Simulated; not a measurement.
# ZrCoCl3: a trial structure relaxed

Aim: relax ZrCoCl3 from this start, tetragonal perovskite type (P4mm, No. 99), and see where it ends.

Method: DFT PBE, scalar-relativistic, plane waves, PAW.

## Step 1: The starting structure

Symmetry: P4mm, No. 99, tetragonal system. The conventional cell has a = 4.452 Å, b = 4.452 Å, c = 4.508 Å, α = 90.00°, β = 90.00°, γ = 90.00°. Around Zr (site symmetry 4mm) lie 12 Cl at 3.12 to 3.22 Å. Co (site symmetry 4mm) has 6 Cl at 2.07 to 2.43 Å in its first shell of neighbours. Cl (site symmetry 4mm) has 2 Co at 2.07 to 2.43 Å in its first shell of neighbours. Cl (site symmetry 2mm) has 2 Co at 2.23 Å and 4 Zr at 3.12 to 3.22 Å in its first shell of neighbours.

Structure file:

```cif
data_structure
_symmetry_space_group_name_H-M 'P 1'
_symmetry_Int_Tables_number 1
_cell_length_a 4.4523
_cell_length_b 4.4523
_cell_length_c 4.5081
_cell_angle_alpha 90.000
_cell_angle_beta 90.000
_cell_angle_gamma 90.000
_cell_volume 89.36
loop_
_atom_site_label
_atom_site_type_symbol
_atom_site_fract_x
_atom_site_fract_y
_atom_site_fract_z
_atom_site_occupancy
Zr1 Zr 0.00000 0.00000 0.00000 1
Co1 Co 0.50000 0.50000 0.51500 1
Cl1 Cl 0.50000 0.50000 0.97500 1
Cl2 Cl 0.00000 0.50000 0.48500 1
Cl3 Cl 0.50000 0.00000 0.48500 1
```

## Step 2: Quick check of gap, pressure and forces

input.yaml reads:

```yaml
crystal:
  lattice:
    - [4.4522745539, 0.0, 0.0]
    - [0.0, 4.4522745539, 0.0]
    - [0.0, 0.0, 4.5080674681]
  atoms:
    - { symbol: Zr, position: [0.0, 0.0, 0.0] }
    - { symbol: Co, position: [0.5, 0.5, 0.515], spin: 3.0 }
    - { symbol: Cl, position: [0.5, 0.5, 0.975] }
    - { symbol: Cl, position: [0.0, 0.5, 0.485] }
    - { symbol: Cl, position: [0.5, 0.0, 0.485] }
basis:
  ecutwfc: 420
kpoints:
  mp_grid: { grid: [4, 4, 4] }
hamiltonian:
  xc: pbe
scf:
  occupations: { method: gaussian, width: 0.1 }
  lower_state_search: "off"
output:
  forces: true
  stress: true
  eigenvalues: true
  populations: true
magnetization:
  spin_polarized: true
```

Run with:

```sh
$ dft run input.yaml --threads 1 --pin off --max-ram 2560MiB --backend cpu --events-out ev --progress --plain --runs-dir out
```

The program printed, cut to the lines that bear on the results:

```text
[...]
SCF converged after 28 iterations
Magnetization: -1.0020 μB (24.4990 up, 25.5010 down)
Absolute magnetization: 3.0239 μB (∫|ρ↑−ρ↓|, with the PAW one-centre terms)
Spin contamination: 0.9107 ħ² per cell (⟨S²⟩ above its minimum at these occupations)
Per-site moments (μB) at R_I (Å): [(-1.4206918353796538, 1.287111566291838), (0.8175884033092762, 0.8554058020719751), (0.0375263757322536, 0.8554058020719751), (0.0382004810990558, 0.919974658753668), (0.03820048109905643, 0.919974658753668)]
Free energy (F): -12548.587337 eV
[...]
E sigma→0 (E₀):  -12548.576318 eV
Entropy (-TS):   -0.022037 eV (-4.407 meV/atom)
Fermi energy:    11.882693 eV
[...]
  atom   2  Co    -0.00000000    -0.00000000    -1.77831750
  atom   3  Cl     0.00000000     0.00000000     2.10110054
  atom   4  Cl    -0.00000000     0.00000000    -0.20095324
  atom   5  Cl    -0.00000000     0.00000000    -0.20095324
[...]
--- Stress (GPa, compression-positive) ---
        5.748332       0.000000       0.000000
        0.000000       5.748332       0.000000
        0.000000       0.000000       8.122456
  P = ⅓ Tr σ = 6.5397 GPa (65.397 kbar)
--- Band table (eV; the first three rows and the last of 36) ---
[...]
--- Löwdin populations: 5 sites ---
  site symbol       q [e]    m [muB]
     0     Zr     11.2794    -2.0011
     1     Co     16.5288     0.8390
     2     Cl      7.2487     0.0697
     3     Cl      7.2599     0.0632
     4     Cl      7.2599     0.0632
  spilling = 0.008466 (of n_electrons = 50.000000)
```

Run time: 24 s. Hardware: 1 thread of Arm Neoverse V2, shared host; peak memory 0.37 GiB.

Per atom:

```
atom  moment in the atom's sphere (μB)  Löwdin electrons
 Zr1                             -1.42             11.28
 Co2                              0.82             16.53
 Cl3                              0.04              7.25
 Cl4                              0.04              7.26
 Cl5                              0.04              7.26
```

The Löwdin counts miss 0.42 of the 50 electrons, which the atomic orbitals do not span, so they are no charges.

Read-out: pressure 6.5 GPa, largest force 2.10 eV/Å, gap on this mesh none (metal). With stress or forces this large, a rough relaxation on a coarse mesh goes ahead of the careful one.

[end of part 1 of 3]
